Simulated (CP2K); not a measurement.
# PBE/TZV2P-MOLOPT-PBE-GTH (core potential) run of AlSnSiH7 (SMILES [SiH3][AlH][SnH3])

What is the energy change on altering one bond length of AlSnSiH7 at PBE/TZV2P-MOLOPT-PBE-GTH (core potential)? 

The calculation is run with CP2K 2026.2.

## 1. Starting point

The species is AlSnSiH7 (10 atoms), meant as a singlet with charge 0. SMILES: `[SiH3][AlH][SnH3]`. The coordinates come from a PBE0-D4/def2-TZVP relaxation.

Bond lengths: Si1–Al2 2.456 Å, Al2–Sn3 2.662 Å, Si1–H4 1.492 Å, Si1–H5 1.489 Å, Si1–H6 1.492 Å, Al2–H7 1.590 Å, Sn3–H8 1.713 Å, Sn3–H9 1.712 Å, Sn3–H10 1.713 Å. Some angles: Si1–Al2–Sn3 119.8°, Si1–Al2–H7 121.6°, Sn3–Al2–H7 118.6°, Al2–Si1–H4 109.8°, Al2–Si1–H5 114.3°, Al2–Si1–H6 109.8°, Al2–Sn3–H8 112.0°, Al2–Sn3–H9 113.4°, Al2–Sn3–H10 111.9°, H4–Si1–H5 107.9°.

## 2. A single-point energy at PBE/TZV2P-MOLOPT-PBE-GTH (core potential)

mol.inp

```
&global
 project mol
 run_type ENERGY
 print_level MEDIUM
&end

&force_eval
 method QS
 &dft
  basis_set_file_name BASIS_MOLOPT_UZH
  potential_file_name POTENTIAL_UZH
  &qs
   method GPW
   eps_default 1.0E-10
  &end
  &mgrid
   cutoff 400
   rel_cutoff 50
   ngrids 4
  &end
  &poisson
   periodic NONE
   poisson_solver MULTIPOLE
  &end
  &scf
   scf_guess ATOMIC
   eps_scf 1.0E-06
   max_scf 80
   added_mos 10
   &diagonalization
    algorithm STANDARD
   &end
   &mixing
    method BROYDEN_MIXING
    alpha 0.2
    nbuffer 4
   &end
  &end
  &xc
   &xc_functional PBE
   &end
  &end
  &print
   &moments
    periodic F
    reference COM
    max_moment 1
   &end
   &mo ON
    energies T
    occupation_numbers T
    ndigits 6
    &each
     qs_scf 0
    &end
    add_last NUMERIC
   &end
   &hirshfeld OFF
   &end
  &end
 &end
 &subsys
  &cell
   abc 12.2 11.5 11.5
   periodic NONE
  &end
  &coord
   Si    -1.727600     1.016900    -0.987400
   Al     0.630900     0.366100    -0.771800
   Sn     1.403800    -1.143700     1.279600
   H     -2.584500    -0.202700    -1.056000
   H     -2.025800     1.852500    -2.183800
   H     -2.154500     1.780100     0.221500
   H      1.723200     0.824500    -1.833100
   H      2.608000    -0.374300     2.224600
   H      0.128400    -1.541500     2.349800
   H      2.081400    -2.629000     0.759800
  &end
  &topology
   &center_coordinates
   &end
  &end
  &kind Si
   basis_set TZV2P-MOLOPT-PBE-GTH-q4
   potential GTH-PBE-q4
  &end
  &kind Al
   basis_set TZV2P-MOLOPT-PBE-GTH-q3
   potential GTH-PBE-q3
  &end
  &kind Sn
   basis_set TZV2P-MOLOPT-PBE-GTH-q14
   potential GTH-PBE-q14
  &end
  &kind H
   basis_set TZV2P-MOLOPT-PBE-GTH-q1
   potential GTH-PBE-q1
  &end
 &end
&end
```

On the command line:

```bash
$ OMP_NUM_THREADS=1 cp2k.psmp -i mol.inp -o mol.out
```

What it wrote:

```text
CP2K| version string:                                       CP2K version 2026.2
[...]
 GLOBAL| Method name                                                        CP2K
[...]
 GLOBAL| Run type                                                         ENERGY
[...]
 DFT| Spin restricted Kohn-Sham (RKS) calculation                            RKS
 DFT| Multiplicity                                                             1
[...]
 DFT| Charge                                                                   0
[...]
 FUNCTIONAL| PBE:
 QS| Method:                                                                 GPW
[...]
 QS| Density cutoff [a.u.]:                                                200.0
[...]
 QS| Relative density cutoff [a.u.]:                                        25.0
[...]
                             - Atoms:                                         10
[...]
                             - Spherical basis functions:                    197
[...]
 Number of electrons:                                                         28
[...]
     1 NoMix/Diag. 0.20E+00    2.7     1.27451877       -77.0137477678 -7.70E+01
[...]
    34 Broy./Diag. 0.20E+00    3.7     0.00000079       -77.5613476630 -8.28E-08
  *** SCF run converged in    34 steps ***
[...]
  Overlap energy of the core charge distribution:               0.00000008652585
  Self energy of the core charge distribution:               -133.10024726907238
  Core Hamiltonian energy:                                     38.36662387974089
  Hartree energy:                                              29.70553240706640
  Exchange-correlation energy:                                -12.53325676724244
  Total energy:                                               -77.56134766298169
[...]
                     Mulliken Population Analysis
 #  Atom  Element  Kind  Atomic population                           Net charge
       1     Si       1          3.746035                              0.253965
       2     Al       2          2.720622                              0.279378
       3     Sn       3         13.852171                              0.147829
       4     H        4          1.084643                             -0.084643
       5     H        4          1.087911                             -0.087911
       6     H        4          1.084489                             -0.084489
       7     H        4          1.123690                             -0.123690
       8     H        4          1.102096                             -0.102096
       9     H        4          1.096864                             -0.096864
      10     H        4          1.101478                             -0.101478
 # Total charge                             28.000000                 -0.000000
[...]
  Dipole moment [Debye]
    X= -0.1347358E+00 Y=  0.3780136E+00 Z= -0.5402526E+00  Total=      0.6729940
 ENERGY| Total FORCE_EVAL ( QS ) energy [hartree]            -77.561347662981689
[...]
```

Wall time 2.1 min (1 thread of Intel Xeon 6975P-C (Granite Rapids), shared host); peak memory 1.8 GiB.

## 3. The distorted shape at the same level

qs.inp

```
&GLOBAL
   PROJECT qs
   RUN_TYPE ENERGY
   PRINT_LEVEL MEDIUM
&END GLOBAL

&FORCE_EVAL
   METHOD Quickstep
   &DFT
      BASIS_SET_FILE_NAME BASIS_MOLOPT_UZH
      POTENTIAL_FILE_NAME POTENTIAL_UZH
      CHARGE 0
      MULTIPLICITY 1
      &QS
         METHOD GPW
         EPS_DEFAULT 1.0E-10
      &END QS
      &MGRID
         CUTOFF 400
         REL_CUTOFF 50
         NGRIDS 4
      &END MGRID
      &POISSON
         PERIODIC NONE
         POISSON_SOLVER MULTIPOLE
      &END POISSON
      &SCF
         SCF_GUESS ATOMIC
         EPS_SCF 1.0E-06
         MAX_SCF 80
         ADDED_MOS 5
         &DIAGONALIZATION
            ALGORITHM STANDARD
         &END DIAGONALIZATION
         &MIXING
            METHOD BROYDEN_MIXING
            ALPHA 0.3
            NBUFFER 8
         &END MIXING
      &END SCF
      &XC
         &XC_FUNCTIONAL PBE
         &END XC_FUNCTIONAL
      &END XC
      &PRINT
         &MOMENTS
            PERIODIC F
            REFERENCE COM
            MAX_MOMENT 1
         &END MOMENTS
         &MO ON
            ENERGIES T
            OCCUPATION_NUMBERS T
            NDIGITS 6
            &EACH
               QS_SCF 0
            &END EACH
            ADD_LAST NUMERIC
         &END MO
         &HIRSHFELD OFF
         &END HIRSHFELD
      &END PRINT
   &END DFT
   &SUBSYS
      &CELL
         ABC [angstrom] 12.2 12.7 11.5
         PERIODIC NONE
      &END CELL
      &COORD
         SCALED T
         Si   0.35679537   0.65742394   0.40692174
         Al   0.55011504   0.60617984   0.42566957
         Sn   0.61346750   0.48729795   0.60405217
         H    0.28655766   0.56139244   0.40095652
         H    0.33235275   0.72321921   0.30288696
         H    0.32180357   0.71751843   0.51204348
         H    0.63964783   0.64227433   0.33338261
         H    0.71217242   0.54788063   0.68622609
         H    0.50892652   0.45597512   0.69711304
         H    0.71344234   0.27678079   0.52269130
      &END COORD
      &KIND Si
         BASIS_SET TZV2P-MOLOPT-PBE-GTH-q4
         POTENTIAL GTH-PBE-q4
      &END KIND
      &KIND Al
         BASIS_SET TZV2P-MOLOPT-PBE-GTH-q3
         POTENTIAL GTH-PBE-q3
      &END KIND
      &KIND Sn
         BASIS_SET TZV2P-MOLOPT-PBE-GTH-q14
         POTENTIAL GTH-PBE-q14
      &END KIND
      &KIND H
         BASIS_SET TZV2P-MOLOPT-PBE-GTH-q1
         POTENTIAL GTH-PBE-q1
      &END KIND
   &END SUBSYS
&END FORCE_EVAL
```

On the command line:

```bash
$ OMP_NUM_THREADS=1 cp2k.psmp -i qs.inp -o qs.out
```

What it wrote (excerpt; [...] marks lines left out):

```text
CP2K| version string:                                       CP2K version 2026.2
[...]
 GLOBAL| Method name                                                        CP2K
[...]
 GLOBAL| Run type                                                         ENERGY
[...]
 DFT| Spin restricted Kohn-Sham (RKS) calculation                            RKS
 DFT| Multiplicity                                                             1
[...]
 DFT| Charge                                                                   0
[...]
 FUNCTIONAL| PBE:
 QS| Method:                                                                 GPW
[...]
 QS| Density cutoff [a.u.]:                                                200.0
[...]
 QS| Relative density cutoff [a.u.]:                                        25.0
[...]
                             - Atoms:                                         10
[...]
                             - Spherical basis functions:                    197
[...]
 Number of electrons:                                                         28
[...]
     1 NoMix/Diag. 0.30E+00    2.9     1.28441729       -76.9457154191 -7.69E+01
[...]
    24 Broy./Diag. 0.30E+00    4.4     0.00000043       -77.4654296363  2.27E-06
  *** SCF run converged in    24 steps ***
[...]
  Overlap energy of the core charge distribution:               0.00000006625614
  Self energy of the core charge distribution:               -133.10024726907238
  Core Hamiltonian energy:                                     38.22722825836891
  Hartree energy:                                              29.82886438951167
  Exchange-correlation energy:                                -12.42127508135528
  Total energy:                                               -77.46542963629093
[...]
                     Mulliken Population Analysis
 #  Atom  Element  Kind  Atomic population                           Net charge
       1     Si       1          3.732206                              0.267794
       2     Al       2          2.711247                              0.288753
       3     Sn       3         13.906100                              0.093900
       4     H        4          1.081087                             -0.081087
[...]
  Dipole moment [Debye]
    X= -0.1246409E+01 Y=  0.2361726E+01 Z= -0.1697451E+00  Total=      2.6758365
 ENERGY| Total FORCE_EVAL ( QS ) energy [hartree]            -77.465429636290935
[...]
```

Run time: 1.7 min. Hardware: 1 thread of Intel Xeon 6975P-C (Granite Rapids), shared host; peak memory 2.4 GiB.

## 4. Outcome

At PBE/TZV2P-MOLOPT-PBE-GTH (core potential):

```
                                                           quantity         value
                                          first shape: total energy  -77.56135 Eh
                                         first shape: dipole moment        0.67 D
                                           first shape: HOMO energy      -6.21 eV
                                           first shape: LUMO energy      -3.20 eV
                                         first shape: HOMO–LUMO gap       3.01 eV
                                      distorted shape: total energy  -77.46543 Eh
                                     distorted shape: dipole moment        2.68 D
                                       distorted shape: HOMO energy      -5.71 eV
                                       distorted shape: LUMO energy      -4.11 eV
                                     distorted shape: HOMO–LUMO gap       1.59 eV
energy change with the Sn3–H10 bond stretched from 1.713 to 3.084 Å      2.610 eV
```

One bond (distorted shape) is far stretched, which a spin-restricted single reference describes badly; a broken-symmetry solution may lie lower. With the Sn3–H10 bond stretched from 1.713 to 3.084 Å the energy rises by 2.61 eV (252 kJ/mol). The first shape isn't relaxed at this level, so the change isn't measured from a minimum. A restricted reference can't describe the breaking bond well at this length.
